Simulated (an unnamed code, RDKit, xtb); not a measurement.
# Isomers of C4H8O2Si2, a sample narrowed down, part 2 of 2

A sample of isomers of C4H8O2Si2 is drawn. Aim: find which of them has the lowest free energy at 298.15 K, then its properties. The sample is small against all isomers, and the most stable one of this formula need not be in it.

xtb, the unnamed code and PySCF; isolated molecules. Earlier steps stand in the parts before.

### Step 10. c057a at MP2/def2-TZVPP

input.yaml reads:

```yaml
crystal:
  periodic: [false, false, false]
  atoms:
    - {symbol: C, position_ang: [-0.502989, 0.426900, 4.426654]}
    - {symbol: C, position_ang: [-0.145651, 0.877439, 3.353255]}
    - {symbol: C, position_ang: [-0.948823, 1.503550, 0.367433]}
    - {symbol: C, position_ang: [-0.202011, 1.214959, -0.969994]}
    - {symbol: O, position_ang: [0.848929, 3.149114, 1.938704]}
    - {symbol: O, position_ang: [1.555277, 0.618424, 1.068884]}
    - {symbol: Si, position_ang: [0.351464, 1.578883, 1.729731]}
    - {symbol: Si, position_ang: [1.336177, 0.170634, -0.544407]}
    - {symbol: H, position_ang: [-0.815569, 0.025057, 5.373667]}
    - {symbol: H, position_ang: [1.467225, 3.327595, 2.657721]}
    - {symbol: H, position_ang: [-1.637866, 0.674840, 0.607142]}
    - {symbol: H, position_ang: [-1.562136, 2.417265, 0.313158]}
    - {symbol: H, position_ang: [-0.860332, 0.745038, -1.718935]}
    - {symbol: H, position_ang: [0.150760, 2.162120, -1.413646]}
    - {symbol: H, position_ang: [1.103354, -1.300242, -0.637097]}
    - {symbol: H, position_ang: [2.538927, 0.517295, -1.352038]}
basis:
  gaussian:
    orbitals: def2-TZVPP
correlation:
  method: mp2
  frozen_orbitals: {O: 1, H: 0, C: 1, Si: 5}
```

On the command line:

```console
$ dft run input.yaml --threads 4 --pin off --max-ram 7830MiB --events-out events.jsonl --progress --plain --runs-dir runs
```

Standard output:

```text
Warning: RAYON_NUM_THREADS=4 ignored (pool sized by the plan → 4); use --threads N
Functional definition: HF
  name "HF"
  exchange = exact_x
  correlation = 0
2268 factors; integrals over basis functions are off by at most 1.1e-3 eV
mean field evaluation 1: about -24046.9206 eV, gradient 5.7e1 eV
mean field evaluation 2: about -24047.4442 eV, gradient 5.8e1 eV
mean field evaluation 4: about -24054.4463 eV, gradient 5.8e0 eV
mean field evaluation 8: about -24054.5642 eV, gradient 3.4e-1 eV
mean field evaluation 16: about -24054.5646 eV, gradient 1.3e-6 eV
mean field -24054.56464817 eV, -883.9889460508 hartree, gradient 1.3e-6 eV, S^2 0.000000; 0 other end points of the search recorded, 0 dependent functions left out
16 core orbitals not correlated: weight in the atoms' cores, before any rotation towards them, 1.000 or more for the frozen orbitals, at most 0.000 for the correlated occupied ones
reference -24054.56464817 eV, -883.9889460508 hartree; 22, 22 occupied and 344, 344 virtual orbitals, 2268 factors
second order -36.61094527 eV of doubles, -0.00000000 eV of singles
Total energy: -24091.17559344 eV, -885.3343734737 hartree
```

Run time: 19 s. Hardware: 4 threads of Arm Neoverse V1, shared host; peak memory 1.5 GiB.

### Step 11. c234a at CCSD(T)/def2-SVP

input.yaml reads:

```yaml
crystal:
  periodic: [false, false, false]
  atoms:
    - {symbol: C, position_ang: [-1.278257, -2.129988, 1.118453]}
    - {symbol: C, position_ang: [-0.286134, -2.097161, 2.025556]}
    - {symbol: C, position_ang: [0.917458, -1.349169, 1.882384]}
    - {symbol: C, position_ang: [1.961823, -0.717431, 1.784800]}
    - {symbol: O, position_ang: [3.662476, 1.327716, 2.859571]}
    - {symbol: O, position_ang: [3.557696, 0.958428, 0.163375]}
    - {symbol: Si, position_ang: [3.533919, 0.216876, 1.638034]}
    - {symbol: Si, position_ang: [3.230311, 1.185301, -1.445255]}
    - {symbol: H, position_ang: [-1.218591, -1.565612, 0.184209]}
    - {symbol: H, position_ang: [-2.176297, -2.727040, 1.294783]}
    - {symbol: H, position_ang: [-0.382920, -2.678930, 2.951039]}
    - {symbol: H, position_ang: [4.707070, -0.668137, 1.776499]}
    - {symbol: H, position_ang: [2.896489, 1.888399, 3.031387]}
    - {symbol: H, position_ang: [1.880073, 0.649844, -1.786873]}
    - {symbol: H, position_ang: [3.266939, 2.644171, -1.742574]}
    - {symbol: H, position_ang: [4.252849, 0.489448, -2.277891]}
basis:
  gaussian:
    orbitals: def2-SVP
correlation:
  method: ccsd_t
  frozen_orbitals: {O: 1, H: 0, C: 1, Si: 5}
```

On the command line:

```console
$ dft run input.yaml --threads 4 --pin off --max-ram 7830MiB --events-out events.jsonl --progress --plain --runs-dir runs
```

Standard output, cut to the lines that bear on the results:

```text
Warning: RAYON_NUM_THREADS=4 ignored (pool sized by the plan → 4); use --threads N
Functional definition: HF
  name "HF"
[...]
1583 factors; integrals over basis functions are off by at most 1.3e-3 eV
[...]
mean field -24037.99377066 eV, -883.3799775344 hartree, gradient 8.6e-7 eV, S^2 0.000000; 0 other end points of the search recorded, 0 dependent functions left out; unrestricted orbitals would lower it
16 core orbitals not correlated: weight in the atoms' cores, before any rotation towards them, 1.000 or more for the frozen orbitals, at most 0.000 for the correlated occupied ones
reference -24037.99377066 eV, -883.3799775344 hartree; 22, 22 occupied and 122, 122 virtual orbitals, 1583 factors
second order -29.00460712 eV of doubles, -0.00000000 eV of singles
cycle   1  -29.64033901 eV  change   -6.4e-1 eV  update   1.4e-1
[...]
cycle  10  -30.75743392 eV  change    1.9e-6 eV  update   2.8e-5
perturbative correction -1.02332200 eV, -0.0376063898 hartree
Total energy: -24069.77452658 eV, -884.5478987728 hartree
```

Wall time 56 s (4 threads of Arm Neoverse V1, shared host); peak memory 1.6 GiB.

For c234a, c387a the log finds that unrestricted Hartree-Fock orbitals lie lower, a sign to watch the closed-shell reference there.

### Step 12. Putting it together

Energies in kcal/mol from c057a; G adds the thermal terms to the CCSD(T)/def2-SVP + MP2/def2-TZVPP - MP2/def2-SVP energy. The columns left of the relaxed level are at the tight-binding geometries.

```tsv
label	SMILES	spin	GFN2-xTB	HF/STO-3G	r2SCAN-D4/def2-SVP	B3LYP/def2-SVP	HF/def2-SVP	MP2/def2-SVP	CCSD(T)/def2-SVP + MP2/def2-TZVPP - MP2/def2-SVP	G	share at equilibrium	T1
c057a	C#C[Si@]1(O)CC[SiH2]O1	singlet	0.0	0.0	0.0	0.0	0.0	0.0	0.0	0.0	100.0 %	0.012
c234a	C=CC#C[Si@H](O)O[SiH3]	singlet	-4.5	56.6	24.0	17.5	15.5	23.4	24.1	16.6	< 0.1 %	0.013
c387a	[SiH3]O[SiH2]c1ccco1	singlet	-25.4	13.7	21.1	18.0	25.7	26.5	36.0	32.4	< 0.1 %	0.013
```

Lowest found: c057a, `C#C[Si@]1(O)CC[SiH2]O1`, a singlet. Bond lengths: C1–C2 1.218 Å, C3–C4 1.559 Å, C2–Si7 1.837 Å, C3–Si7 1.885 Å, O5–Si7 1.660 Å, O6–Si7 1.676 Å, C4–Si8 1.907 Å, O6–Si8 1.689 Å, C1–H9 1.075 Å, O5–H10 0.965 Å, C3–H11 1.104 Å, C3–H12 1.102 Å, C4–H13 1.102 Å, C4–H14 1.104 Å, Si8–H15 1.492 Å, Si8–H16 1.490 Å. Some angles: C1–C2–Si7 178.5°, C3–C4–Si8 107.2°, C4–C3–Si7 107.3°, C2–Si7–C3 115.9°, C2–Si7–O5 109.3°, C2–Si7–O6 108.9°, C3–Si7–O5 109.6°, C3–Si7–O6 100.8°, O5–Si7–O6 112.1°, Si7–O6–Si8 115.8°.

```xyz
16

C    -0.5030    0.4269    4.4267
C    -0.1457    0.8774    3.3533
C    -0.9488    1.5035    0.3674
C    -0.2020    1.2150   -0.9700
O     0.8489    3.1491    1.9387
O     1.5553    0.6184    1.0689
Si    0.3515    1.5789    1.7297
Si    1.3362    0.1706   -0.5444
H    -0.8156    0.0251    5.3737
H     1.4672    3.3276    2.6577
H    -1.6379    0.6748    0.6071
H    -1.5621    2.4173    0.3132
H    -0.8603    0.7450   -1.7189
H     0.1508    2.1621   -1.4136
H     1.1034   -1.3002   -0.6371
H     2.5389    0.5173   -1.3520
```

### Step 13. Outcome

What follows sums up all 2 parts.

```
                                 quantity                                                                    value
                   lowest structure found                                          C#C[Si@]1(O)CC[SiH2]O1, singlet
                            next finalist               C=CC#C[Si@H](O)O[SiH3], singlet, 16.6 kcal/mol higher in G
share at equilibrium, among the finalists                                                                  100.0 %
                                   funnel  27 starts, 26 minima at GFN2-xTB, 8 screening runs, 3 relaxed, 3 ranked
```

**Reading.** `C#C[Si@]1(O)CC[SiH2]O1` comes out lowest. Among the finalists first place is clear (16.6 kcal/mol); structures outside the list aren't covered. HF/STO-3G, r2SCAN-D4/def2-SVP, B3LYP/def2-SVP, HF/def2-SVP and MP2/def2-SVP already put its bonding pattern lowest among the structures in one piece; GFN2-xTB favours the singlet [SiH3]O[SiH2]c1ccco1 (c387b, not a finalist). 2 minima inside the window were never screened. Lowest found is not proven lowest: the search is finite, and each finalist counts with one conformer. Only 14 drawn patterns were tried, so whole families of isomers are missing, and the result ranks this sample alone. The lowest isomer need not be the one that is made and kept in a bottle, which depends on barriers.
